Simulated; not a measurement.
# RbGeN: a trial structure relaxed, part 3 of 3

Aim: relax a trial structure of RbGeN and see where it ends.

DFT PBE, scalar-relativistic, plane waves, PAW.

### Step 4. Final relaxation

The end of the coarse run is made exact in the group found at a tolerance of 0.06 Å and reduced to its primitive cell.

The input, input.yaml:

```yaml
crystal:
  lattice:
    - [-2.5216782751, 2.5216782751, 6.3847033189]
    - [2.5216782751, -2.5216782751, 6.3847033189]
    - [2.5216782751, 2.5216782751, -6.3847033189]
  atoms:
    - { symbol: Rb, position: [0.8015095348, 0.8015095348, 0.0] }
    - { symbol: Rb, position: [0.5515095348, 0.0515095348, 0.5] }
    - { symbol: Ge, position: [0.2793753997, 0.2793753997, 0.0] }
    - { symbol: Ge, position: [0.0293753997, 0.5293753997, 0.5] }
    - { symbol: "N", position: [0.4150250755, 0.4150250755, 0.0] }
    - { symbol: "N", position: [0.1650250755, 0.6650250755, 0.5] }
basis:
  ecutwfc: 420
kpoints:
  mp_grid: { grid: [8, 8, 8] }
hamiltonian:
  xc: pbe
scf:
  occupations: { method: gaussian, width: 0.02 }
output:
  forces: true
  stress: true
  eigenvalues: true
  write_density: true
  write_potential: true
  elf: true
  volumetric_format: npy
relax:
  adjacent_minimum: "off"
  f_tol: 0.01
  max_steps: 80
  cell: { stress_tol: 0.05 }
```

Command:

```sh
dft run input.yaml --threads 1 --pin off --max-ram 2560MiB --backend cpu --events-out ev --progress --plain --runs-dir out
```

Standard output:

```text
Warning: RAYON_NUM_THREADS=1 ignored (pool sized by the plan → 1); use --threads N
[... 10 set-up lines as earlier in the session ...]
Crystal: 6 atoms, lattice volume = 162.398 Å³
Basis set: ecut = 420 eV, 3169 PW (Γ), exchange–correlation on 100×100×100 points (8 copies of the dense FFT grid, shifted against one another)
Bands: 34, of which v1, the nominal top of the filled ones, is band 28 counted from 1 (27 counted from 0)
[... 1 set-up line as earlier in the session ...]
Space group: I41md (ITA 109), of the structure as read, at distance tolerance 5.5e-5 Å
k-points: 59 of 512 (time reversal used)
[... 10 set-up lines as earlier in the session ...]
SCF iter   1: F=—  HF=-15890.664436 eV  |F-HF|=—  |Δ(HF+E_count)|=         —  Δρ=5.01e-3  dr2=6.50e-2  ethr=1.77e-3  ⟨swp⟩=7.7  Hψ=9273  notcnv=0
preconditioner: auto → Resta (q_TF=auto, 2.285 Å⁻¹)  ε∞=3.6  [insulator: Δε(μ)=1.448 eV  Ē_g=10.276 eV  σ=0.020 eV  W_gap=1.00  n_scr=32 (ndim 8)  ℏωp=16.5 eV  f_vac=0.048  D(μ)=0.00/eV (n_scr^D=0)  ε∞_Penn≈3.6]
SCF iter   2: F=—  HF=-15890.658902 eV  |F-HF|=—  |Δ(HF+E_count)|=   5.53e-3  Δρ=3.99e-3  dr2=2.99e-2  ethr=1.16e-4  ⟨swp⟩=2.8  Hψ=3703  notcnv=0  defer=110
SCF iter   3: F=—  HF=-15890.654614 eV  |F-HF|=—  |Δ(HF+E_count)|=   4.29e-3  Δρ=1.32e-3  dr2=4.19e-3  ethr=5.33e-5  ⟨swp⟩=2.2  Hψ=3027  notcnv=0  defer=110
SCF iter   4: F=—  HF=-15890.654331 eV  |F-HF|=—  |Δ(HF+E_count)|=   2.83e-4  Δρ=3.07e-4  dr2=2.30e-4  ethr=7.48e-6  ⟨swp⟩=2.0  Hψ=2612  notcnv=0  defer=110
SCF iter   5: F=—  HF=-15890.654351 eV  |F-HF|=—  |Δ(HF+E_count)|=   1.95e-5  Δρ=1.09e-4  dr2=2.50e-5  ethr=4.11e-7  ⟨swp⟩=2.0  Hψ=3430  notcnv=0  defer=110
SCF iter   6: F=—  HF=-15890.654443 eV  |F-HF|=—  |Δ(HF+E_count)|=   9.28e-5  Δρ=4.00e-5  dr2=2.32e-6  ethr=4.47e-8  ⟨swp⟩=3.0  Hψ=3340  notcnv=0  defer=110
SCF iter   7: F=—  HF=-15890.654444 eV  |F-HF|=—  |Δ(HF+E_count)|=   5.28e-7  Δρ=8.49e-6  dr2=1.65e-7  ethr=4.14e-9  ⟨swp⟩=2.0  Hψ=3428  notcnv=0  defer=110
SCF iter   8: F=-15890.654444 eV  HF=-15890.654444 eV  |F-HF|=1.01e-8  |Δ(HF+E_count)|=   2.01e-7  Δρ=2.76e-6  dr2=1.54e-8  ethr=1.79e-10  ⟨swp⟩=14.5  Hψ=15300  notcnv=0
SCF 1 converged in 8 iterations: F = -15890.654444 eV  dr2 = 1.54e-8
relax step   1: F+E_penalty+E_count = -15890.65444420 eV  Δ(F+E_penalty+E_count) = +0.000e0 eV  max|allowed force component| = 5.861e-3 eV/Å  Δτ_max = 0.0000 Å  P = +0.093 GPa  Ω = 162.398 Å³  (8 SCF iters, dr2 threshold 1.00e-7 eV, accepted)
Crystal: 6 atoms, lattice volume = 163.010 Å³
[... 2 set-up lines as earlier in the session ...]
iter 1 solved again at ethr=8.80e-8 eV; its pass at ethr=3.10e-3 eV (dr2=4.93e-5 eV) is discarded
SCF iter   1: F=—  HF=-15890.654332 eV  |F-HF|=—  |Δ(HF+E_count)|=         —  Δρ=1.45e-4  dr2=3.12e-5  ethr=8.80e-8  ⟨swp⟩=3.1  Hψ=10377  notcnv=0
preconditioner: auto → Resta (q_TF=auto, 2.283 Å⁻¹)  ε∞=3.6  [insulator: Δε(μ)=1.477 eV  Ē_g=10.295 eV  σ=0.020 eV  W_gap=1.00  n_scr=32 (ndim 8)  ℏωp=16.5 eV  f_vac=0.052  D(μ)=0.00/eV (n_scr^D=0)  ε∞_Penn≈3.6]
SCF iter   2: F=—  HF=-15890.654408 eV  |F-HF|=—  |Δ(HF+E_count)|=   7.64e-5  Δρ=7.86e-5  dr2=9.50e-6  ethr=5.56e-8  ⟨swp⟩=2.3  Hψ=2563  notcnv=0
SCF iter   3: F=—  HF=-15890.654408 eV  |F-HF|=—  |Δ(HF+E_count)|=   4.67e-7  Δρ=7.02e-5  dr2=1.16e-5  ethr=1.70e-8  ⟨swp⟩=2.0  Hψ=2950  notcnv=0
SCF iter   4: F=—  HF=-15890.654407 eV  |F-HF|=—  |Δ(HF+E_count)|=   1.43e-6  Δρ=1.31e-5  dr2=2.94e-7  ethr=1.70e-8  ⟨swp⟩=2.0  Hψ=2421  notcnv=0
SCF iter   5: F=-15890.654407 eV  HF=-15890.654407 eV  |F-HF|=4.04e-9  |Δ(HF+E_count)|=   1.35e-7  Δρ=4.81e-6  dr2=4.23e-8  ethr=8.50e-11  ⟨swp⟩=7.0  Hψ=14535  notcnv=0
SCF 2 converged in 5 iterations: F = -15890.654407 eV  dr2 = 4.23e-8
relax step   2: F+E_penalty+E_count = -15890.65440719 eV  Δ(F+E_penalty+E_count) = +3.701e-5 eV  max|allowed force component| = 1.366e-2 eV/Å  Δτ_max = 0.0015 Å  P = +0.035 GPa  Ω = 163.010 Å³  energy of the carried Pulay correction = -4.479e-4 eV  (5 SCF iters, dr2 threshold 4.76e-8 eV, accepted)
Crystal: 6 atoms, lattice volume = 163.882 Å³
Basis set: ecut = 420 eV, 3185 PW (Γ), exchange–correlation on 100×100×100 points (8 copies of the dense FFT grid, shifted against one another)
iter 1 solved again at ethr=8.00e-7 eV; its pass at ethr=3.10e-3 eV (dr2=4.48e-4 eV) is discarded
SCF iter   1: F=—  HF=-15890.654083 eV  |F-HF|=—  |Δ(HF+E_count)|=         —  Δρ=5.87e-4  dr2=4.51e-4  ethr=8.00e-7  ⟨swp⟩=2.1  Hψ=9955  notcnv=0
preconditioner: auto → Resta (q_TF=auto, 2.281 Å⁻¹)  ε∞=3.5  [insulator: Δε(μ)=1.488 eV  Ē_g=10.289 eV  σ=0.020 eV  W_gap=1.00  n_scr=32 (ndim 8)  ℏωp=16.4 eV  f_vac=0.054  D(μ)=0.00/eV (n_scr^D=0)  ε∞_Penn≈3.5]
SCF iter   2: F=—  HF=-15890.654016 eV  |F-HF|=—  |Δ(HF+E_count)|=   6.70e-5  Δρ=3.45e-4  dr2=1.66e-4  ethr=8.00e-7  ⟨swp⟩=2.0  Hψ=2950  notcnv=0
SCF iter   3: F=—  HF=-15890.653993 eV  |F-HF|=—  |Δ(HF+E_count)|=   2.29e-5  Δρ=1.97e-4  dr2=7.00e-5  ethr=2.96e-7  ⟨swp⟩=2.1  Hψ=2878  notcnv=0
SCF iter   4: F=—  HF=-15890.653988 eV  |F-HF|=—  |Δ(HF+E_count)|=   4.72e-6  Δρ=3.45e-5  dr2=1.77e-6  ethr=1.25e-7  ⟨swp⟩=2.0  Hψ=2928  notcnv=0
SCF iter   5: F=—  HF=-15890.654061 eV  |F-HF|=—  |Δ(HF+E_count)|=   7.26e-5  Δρ=1.00e-5  dr2=1.69e-7  ethr=3.15e-9  ⟨swp⟩=2.0  Hψ=3366  notcnv=0
SCF iter   6: F=—  HF=-15890.654061 eV  |F-HF|=—  |Δ(HF+E_count)|=   5.30e-9  Δρ=4.19e-6  dr2=2.54e-8  ethr=3.02e-10  ⟨swp⟩=2.0  Hψ=3538  notcnv=0
SCF iter   7: F=-15890.654061 eV  HF=-15890.654061 eV  |F-HF|=2.58e-9  |Δ(HF+E_count)|=   3.35e-8  Δρ=9.17e-7  dr2=1.73e-9  ethr=2.25e-11  ⟨swp⟩=8.1  Hψ=11909  notcnv=0
SCF 3 converged in 7 iterations: F = -15890.654061 eV  dr2 = 1.73e-9
relax step   3: F+E_penalty+E_count = -15890.65406088 eV  Δ(F+E_penalty+E_count) = +3.463e-4 eV  max|allowed force component| = 1.253e-2 eV/Å  Δτ_max = 0.0078 Å  P = -0.019 GPa  Ω = 163.882 Å³  energy of the carried Pulay correction = -1.084e-3 eV  (7 SCF iters, dr2 threshold 1.26e-8 eV, accepted)
Crystal: 6 atoms, lattice volume = 164.022 Å³
iter 1 solved again at ethr=3.10e-7 eV; its pass at ethr=3.10e-3 eV (dr2=1.74e-4 eV) is discarded
SCF iter   1: F=—  HF=-15890.653971 eV  |F-HF|=—  |Δ(HF+E_count)|=         —  Δρ=3.78e-4  dr2=1.85e-4  ethr=3.10e-7  ⟨swp⟩=3.9  Hψ=10612  notcnv=0
preconditioner: auto → Resta (q_TF=auto, 2.281 Å⁻¹)  ε∞=3.5  [insulator: Δε(μ)=1.489 eV  Ē_g=10.288 eV  σ=0.020 eV  W_gap=1.00  n_scr=32 (ndim 8)  ℏωp=16.4 eV  f_vac=0.054  D(μ)=0.00/eV (n_scr^D=0)  ε∞_Penn≈3.5]
SCF iter   2: F=—  HF=-15890.653943 eV  |F-HF|=—  |Δ(HF+E_count)|=   2.78e-5  Δρ=2.28e-4  dr2=7.39e-5  ethr=3.10e-7  ⟨swp⟩=2.0  Hψ=2950  notcnv=0
SCF iter   3: F=—  HF=-15890.653934 eV  |F-HF|=—  |Δ(HF+E_count)|=   9.18e-6  Δρ=1.20e-4  dr2=2.16e-5  ethr=1.32e-7  ⟨swp⟩=2.0  Hψ=2488  notcnv=0
SCF iter   4: F=—  HF=-15890.653923 eV  |F-HF|=—  |Δ(HF+E_count)|=   1.09e-5  Δρ=4.82e-5  dr2=3.70e-6  ethr=3.85e-8  ⟨swp⟩=1.0  Hψ=2006  notcnv=0
SCF iter   5: F=—  HF=-15890.653995 eV  |F-HF|=—  |Δ(HF+E_count)|=   7.16e-5  Δρ=1.25e-5  dr2=2.71e-7  ethr=6.61e-9  ⟨swp⟩=2.3  Hψ=3389  notcnv=0
SCF iter   6: F=—  HF=-15890.653995 eV  |F-HF|=—  |Δ(HF+E_count)|=   4.52e-8  Δρ=2.62e-6  dr2=1.22e-8  ethr=4.83e-10  ⟨swp⟩=2.0  Hψ=3498  notcnv=0
SCF iter   7: F=-15890.653995 eV  HF=-15890.653995 eV  |F-HF|=4.02e-10  |Δ(HF+E_count)|=   6.67e-9  Δρ=6.22e-7  dr2=6.79e-10  ethr=1.75e-11  ⟨swp⟩=8.0  Hψ=11802  notcnv=0
SCF 4 converged in 7 iterations: F = -15890.653995 eV  dr2 = 6.79e-10
relax step   4: F+E_penalty+E_count = -15890.65399496 eV  Δ(F+E_penalty+E_count) = +6.592e-5 eV  max|allowed force component| = 3.197e-3 eV/Å  Δτ_max = 0.0050 Å  P = -0.008 GPa  Ω = 164.022 Å³  energy of the carried Pulay correction = -1.187e-3 eV  (7 SCF iters, dr2 threshold 9.82e-9 eV, accepted)
Initial wavefunctions: pseudopotential atomic-orbital guess (no wavefunctions were taken with the density)
iter 1 solved again at ethr=8.82e-8 eV; its pass at ethr=3.10e-3 eV (dr2=4.94e-5 eV) is discarded
SCF iter   1: F=—  HF=-15890.652407 eV  |F-HF|=—  |Δ(HF+E_count)|=         —  Δρ=2.19e-4  dr2=3.20e-6  ethr=8.82e-8  ⟨swp⟩=3.7  Hψ=15335  notcnv=0
preconditioner: auto → Resta (q_TF=auto, 2.281 Å⁻¹)  ε∞=3.5  [insulator: Δε(μ)=1.488 eV  Ē_g=10.288 eV  σ=0.020 eV  W_gap=1.00  n_scr=32 (ndim 8)  ℏωp=16.4 eV  f_vac=0.054  D(μ)=0.00/eV (n_scr^D=0)  ε∞_Penn≈3.5]
SCF iter   2: F=—  HF=-15890.654539 eV  |F-HF|=—  |Δ(HF+E_count)|=   2.13e-3  Δρ=1.14e-4  dr2=2.82e-6  ethr=5.71e-9  ⟨swp⟩=2.0  Hψ=2950  notcnv=0
SCF iter   3: F=—  HF=-15890.654926 eV  |F-HF|=—  |Δ(HF+E_count)|=   3.87e-4  Δρ=7.37e-5  dr2=2.78e-7  ethr=5.04e-9  ⟨swp⟩=2.0  Hψ=2448  notcnv=0
SCF iter   4: F=—  HF=-15890.655218 eV  |F-HF|=—  |Δ(HF+E_count)|=   2.92e-4  Δρ=1.98e-5  dr2=3.28e-8  ethr=4.96e-10  ⟨swp⟩=2.0  Hψ=2838  notcnv=0
SCF iter   5: F=—  HF=-15890.655240 eV  |F-HF|=—  |Δ(HF+E_count)|=   2.19e-5  Δρ=2.65e-6  dr2=1.16e-9  ethr=5.85e-11  ⟨swp⟩=2.0  Hψ=2836  notcnv=0
SCF iter   6: F=—  HF=-15890.655240 eV  |F-HF|=—  |Δ(HF+E_count)|=   3.77e-7  Δρ=3.36e-7  dr2=2.21e-10  ethr=2.08e-12  ⟨swp⟩=2.0  Hψ=3540  notcnv=0
SCF iter   7: F=-15890.655240 eV  HF=-15890.655240 eV  |F-HF|=2.36e-11  |Δ(HF+E_count)|=   1.86e-9  Δρ=9.49e-8  dr2=2.39e-11  ethr=1.00e-12  ⟨swp⟩=7.0  Hψ=10095  notcnv=0
SCF 5 converged in 7 iterations: F = -15890.655240 eV  dr2 = 2.39e-11
relax step   5: F+E_penalty+E_count = -15890.65523995 eV  Δ(F+E_penalty+E_count) = -1.245e-3 eV  max|allowed force component| = 3.304e-3 eV/Å  Δτ_max = 0.0000 Å  P = +0.002 GPa  Ω = 164.022 Å³  stress off target by 1.21e-2 GPa  SCF on the basis re-selected at this cell (its energy is not comparable with the rows above)  (7 SCF iters)
basis re-selected at this cell: Δ(F+E_penalty+E_count) = -1.245e-3 eV, ΔP = +0.011 GPa vs the last step (what re-selecting the basis moved, of the pressure what is left beyond the Pulay correction that the steps carried, after the strain that the cell walked since its last selection, with what the two solves' SCF thresholds leave and, on support functions, any second-order correction that the steps lacked; it is no measure of the basis error at this ecutwfc). This SCF's stress stands 1.21e-2 GPa from its target on what of the cell is left free (relax.cell.stress_tol is 5.00e-2 GPa) and its largest allowed force component is 3.30e-3 eV/Å (relax.f_tol is 1.00e-2 eV/Å): within both
SCF converged after 7 iterations
Free energy (F): -15890.655240 eV
Harris-Foulkes:  -15890.655240 eV  (|F-HF|=2.36e-11)
Internal energy: -15890.655240 eV  (E = F + TS)
E sigma→0 (E₀):  -15890.655240 eV
Fermi energy:    5.189910 eV
--- Per-component energies (eV) ---
  E_band       = -546.228786
  E_kinetic    = 855.301961
  E_local      = -7245.817782  (includes V_loc(G=0)·N_el)
  E_nonlocal   = 1272.278099
  E_hartree    = 2924.018304
  E_xc         = -529.018592
  E_vxc        = -550.506893  (∫ρ·V_xc dr)
  E_paw        = -9522.863859  (= ΣΔE_a)
  E_vpaw       = -725.521699  (= ΣTr[D̂ρ^β])
  E_aug_tail   = 0.000826  (compensation charges beyond the density's cutoff)
  E_ewald      = -3644.554198
  E_smearing   = -0.000000  (= −TS)
  E_closure    = -0.000000  (closes the sum)
  Σ components = -15890.655240   (vs F -15890.655240, Δ=0.00e0)
--- Forces (eV/Å), atoms counted from 1 ---
  atom   1  Rb    -0.00000000     0.00000000    -0.00075543
  atom   2  Rb     0.00000000    -0.00000000    -0.00075543
  atom   3  Ge    -0.00000000     0.00000000     0.00330330
  atom   4  Ge    -0.00000000     0.00000000     0.00330330
  atom   5  N      0.00000000    -0.00000000    -0.00254882
  atom   6  N      0.00000000    -0.00000000    -0.00254882
  max |Σ_I F_I| component: 1.90e-6 eV/Å
--- Stress (GPa, compression-positive) ---
        0.009715       0.000000      -0.000000
        0.000000       0.009715       0.000000
       -0.000000       0.000000      -0.012107
  P = ⅓ Tr σ = 0.0024 GPa (0.024 kbar)
--- Band table (eV; the first three rows and the last of 59) ---
  k-point 0: bands = ["-22.3265", "-22.2826", "-18.9701", "-18.9668", "-18.9665", "-18.9657", "-18.9251", "-18.9219", "-18.8145", "-18.8145", "-18.7901", "-18.7901", "-8.8234", "-8.4290", "-6.6172", "-6.4821", "-6.4821", "-6.3407", "-6.3407", "-6.2579", "-1.9583", "-0.3181", "2.4953", "2.5875", "2.5875", "3.2780", "3.2780", "4.1659", "7.1780", "7.1780", "7.7011", "8.1234", "8.5767", "8.5767"]
  k-point 1: bands = ["-22.3243", "-22.2838", "-18.9700", "-18.9669", "-18.9665", "-18.9658", "-18.9250", "-18.9221", "-18.8145", "-18.8145", "-18.7901", "-18.7901", "-8.8242", "-8.4368", "-6.6383", "-6.5052", "-6.4690", "-6.3440", "-6.3113", "-6.2591", "-1.8833", "-0.4009", "2.3510", "2.4039", "2.6897", "3.2703", "3.3711", "4.2976", "6.6547", "6.8315", "8.2629", "8.3388", "8.3778", "8.7763"]
  k-point 2: bands = ["-22.3183", "-22.2875", "-18.9695", "-18.9671", "-18.9664", "-18.9659", "-18.9247", "-18.9225", "-18.8145", "-18.8145", "-18.7901", "-18.7901", "-8.8044", "-8.4652", "-6.6558", "-6.5560", "-6.4763", "-6.3342", "-6.2881", "-6.2551", "-1.7196", "-0.6364", "2.1648", "2.1693", "2.8603", "3.2718", "3.6075", "4.4399", "6.1882", "6.6430", "7.8444", "8.2418", "9.0347", "9.3855"]
  k-point 58: bands = ["-22.3046", "-22.3046", "-18.9687", "-18.9687", "-18.9661", "-18.9661", "-18.9234", "-18.9234", "-18.8147", "-18.8147", "-18.7899", "-18.7899", "-8.6479", "-8.6479", "-6.5181", "-6.5181", "-6.4170", "-6.4170", "-6.3033", "-6.3033", "-1.2656", "-1.2656", "2.4530", "2.4530", "3.4498", "3.4498", "3.6221", "3.6221", "6.4667", "6.4667", "7.7951", "7.7951", "8.9349", "8.9349"]
--- Relaxed structure (4 steps of the walk, 4 accepted, 1 SCFs on fresh bases) ---
  F+E_penalty+E_count = -15890.65523995 eV   max|allowed force component| = 3.304e-3 eV/Å   (the final SCF, on the basis selected at the relaxed cell)
  cell:  # Å, volume = 164.0220 Å³
    - [-2.5348486994585886, 2.5348486994585886, 6.3817226512868]
    - [2.5348486994585886, -2.5348486994585886, 6.3817226512868]
    - [2.5348486994585886, 2.5348486994585886, -6.3817226512868]
  atoms:
    - { symbol: Rb, position: [0.8003935628949529, 0.8003935628949529, 1.4751776769155927e-33] }
    - { symbol: Rb, position: [0.5503935628949528, 0.0503935628949529, 0.5] }
    - { symbol: Ge, position: [0.2799406524647295, 0.2799406524647295, 4.087934613365245e-33] }
    - { symbol: Ge, position: [0.029940652464729472, 0.5299406524647294, 0.49999999999999994] }
    - { symbol: N, position: [0.41557579464031774, 0.41557579464031774, -5.8600202294211924e-33] }
    - { symbol: N, position: [0.16557579464031766, 0.6655757946403176, 0.49999999999999994] }
```

Run time: 3.3 min. Hardware: 1 thread of Arm Neoverse V1, shared host; peak memory 0.58 GiB.

Relaxation path:

```
step  E - E(step 1) (eV/cell)  largest force component (eV/Å)  pressure (GPa)  volume (Å³)
   1                   0.0000                          0.0059            0.09       162.40
   2                   0.0000                          0.0137            0.03       163.01
   3                   0.0004                          0.0125           -0.02       163.88
   4                   0.0004                          0.0032           -0.01       164.02
   5                  -0.0008                          0.0033            0.00       164.02
```

Step 1 is the start. Step 5 repeats the geometry before it on a plane-wave basis chosen anew for that cell, so its energy need not be comparable with the rows above.

Lengths and angles in the start's conventional setting:

|  | before | after | change |
| --- | --- | --- | --- |
| a (Å) | 5.043 | 5.070 | +0.5 % |
| b (Å) | 5.043 | 5.070 | +0.5 % |
| c (Å) | 12.769 | 12.763 | 0.0 % |
| volume (Å³/atom) | 27.07 | 27.34 | +1.0 % |
| shortest distance (Å) | 1.732 | 1.731 | -0.1 % |
| space group (0.01 Å) | I4_1md | I4_1md | same |

Forces and stress were held to the start's 8 operations: a distortion of lower symmetry was not tested.

Axes a, b and c in the maps are those of this run's conventional cell (a, b, c = 5.070, 5.070, 12.763 Å).

Density in a lattice plane of the grid's cell (edges 5.07 and 12.76 Å, at 0.000 of the third edge), which holds Rb and Ge and N.

Ten even steps from ' ' (0.01 e/Å³) to '@' (28.80 e/Å³):
```
                    
                    
                    
                    
                    
                    
                    
                    
                    
                    
                    
..                  
                    
@@..              ..
==                  
                    
          ..        
                    
        ..@@..      
          ==        
```
Columns run along the first of these edges and rows up along the second, over one cell in 10 and 20 even steps from the bottom left corner. Atoms in the plane (fractional): Rb at (0.00, 0.80), Rb at (0.50, 0.55), Ge at (0.00, 0.28), Ge at (0.50, 0.03), N at (0.00, 0.42), N at (0.50, 0.17).

ELF in the same plane.

Ten even steps from '0' (0.01) to '9' (0.88):
```
0038878830
6400343004
9970000079
0791000197
9970000079
6400000004
0001464100
0007999700
1009808900
8605999406
9960363069
2883000388
6653000356
0132010231
0341686143
7724999427
4216727612
0035666530
0165202561
0287303782
```
Columns run along the first of these edges and rows up along the second, over one cell in 10 and 20 even steps from the bottom left corner. Atoms in the plane (fractional): Rb at (0.00, 0.80), Rb at (0.50, 0.55), Ge at (0.00, 0.28), Ge at (0.50, 0.03), N at (0.00, 0.42), N at (0.50, 0.17).

Both are smooth fields of the valence electrons: close to the nuclei they are not physical.

The highest ELF values outside the cores: 0.91 beside N, off the lines to its neighbours, 0.7 Å from N; 0.82 beside Ge, off the lines to its neighbours, 1.4 Å from Ge.

### Step 5. Variant: ecutrho_ratio 9, occupations.method tetrahedron, width left out

The input, input.yaml:

```yaml
crystal:
  lattice:
    - [-2.5348486995, 2.5348486995, 6.3817226513]
    - [2.5348486995, -2.5348486995, 6.3817226513]
    - [2.5348486995, 2.5348486995, -6.3817226513]
  atoms:
    - { symbol: Rb, position: [0.8003935629, 0.8003935629, 0.0] }
    - { symbol: Rb, position: [0.5503935629, 0.0503935629, 0.5] }
    - { symbol: Ge, position: [0.2799406525, 0.2799406525, 0.0] }
    - { symbol: Ge, position: [0.0299406525, 0.5299406525, 0.5] }
    - { symbol: "N", position: [0.4155757946, 0.4155757946, 0.0] }
    - { symbol: "N", position: [0.1655757946, 0.6655757946, 0.5] }
basis:
  ecutwfc: 420
  ecutrho_ratio: 9
kpoints:
  mp_grid: { grid: [8, 8, 8] }
hamiltonian:
  xc: pbe
scf:
  occupations: { method: tetrahedron }
output:
  forces: true
  eigenvalues: true
  stress: true
```

Command:

```sh
dft run input.yaml --threads 1 --pin off --max-ram 2560MiB --backend cpu --events-out ev --progress --plain --runs-dir out
```

Standard output, shortened:

```text
Warning: output.forces, output.stress, relax.cell or npt_langevin: where a Kohn–Sham band that disperses or a degenerate level is filled in part under the method tetrahedron, the forces or the stress that this run publishes need not agree with its energy (scf.occupations.method in the [...]
Warning: RAYON_NUM_THREADS=1 ignored (pool sized by the plan → 1); use --threads N
[...]
[... 3 set-up lines as earlier in the session ...]
[...]
Fermi energy:    4.446191 eV
[...]
--- Forces (eV/Å), atoms counted from 1 ---
  atom   1  Rb    -0.00000000    -0.00000000    -0.00074084
  atom   2  Rb     0.00000000     0.00000000    -0.00074084
  atom   3  Ge     0.00000000     0.00000000     0.00332581
  atom   4  Ge     0.00000000    -0.00000000     0.00332581
  atom   5  N     -0.00000000     0.00000000    -0.00257865
  atom   6  N     -0.00000000    -0.00000000    -0.00257865
[...]
--- Stress (GPa, compression-positive) ---
        0.009699       0.000000       0.000000
        0.000000       0.009699      -0.000000
        0.000000      -0.000000      -0.012135
  P = ⅓ Tr σ = 0.0024 GPa (0.024 kbar)
--- Band table (eV; the first three rows and the last of 59) ---
[...]
```

Wall time 30 s (1 thread of Arm Neoverse V1, shared host); peak memory 0.63 GiB.

| run | ending | energy change | pressure (GPa) | gap (eV) | force (eV/Å) | cycles | time |
| --- | --- | --- | --- | --- | --- | --- | --- |
| step 4 | converged | 0 | 0.0 | 1.49 | 0.00 | - | 3.3 min |
| variant | converged | 0.0 meV/atom (σ→0) | 0.0 | 1.49 | 0.00 | 8 | 30 s |

Changing the numerical grids and smearing hardly moves the energy: 0.0 meV/atom.

### Step 6. Summary of results

What follows sums up all 3 parts. Changes of volume or cell count from the first structure of part 1.

| quantity | value |
| --- | --- |
| symmetry at the end (tolerance 0.02 Å) | space group I4_1md (No. 109) |
| conventional cell | a = 5.070 Å, b = 5.070 Å, c = 12.763 Å, α = 90.00°, β = 90.00°, γ = 90.00° |
| volume | 27.34 Å³/atom |
| energy over the elements (uncorrected; H, N, O, F and Cl as molecules) | +0.34 eV/atom |
| gap on the mesh | 1.49 eV |

What this shows: The space group I4_1md (No. 109) is kept, and the volume per atom grows by 18.4 % from the first guess. With a positive formation energy it can't be a ground state. No finished test with a distortion of lower symmetry is shown, so the end may be a saddle point.
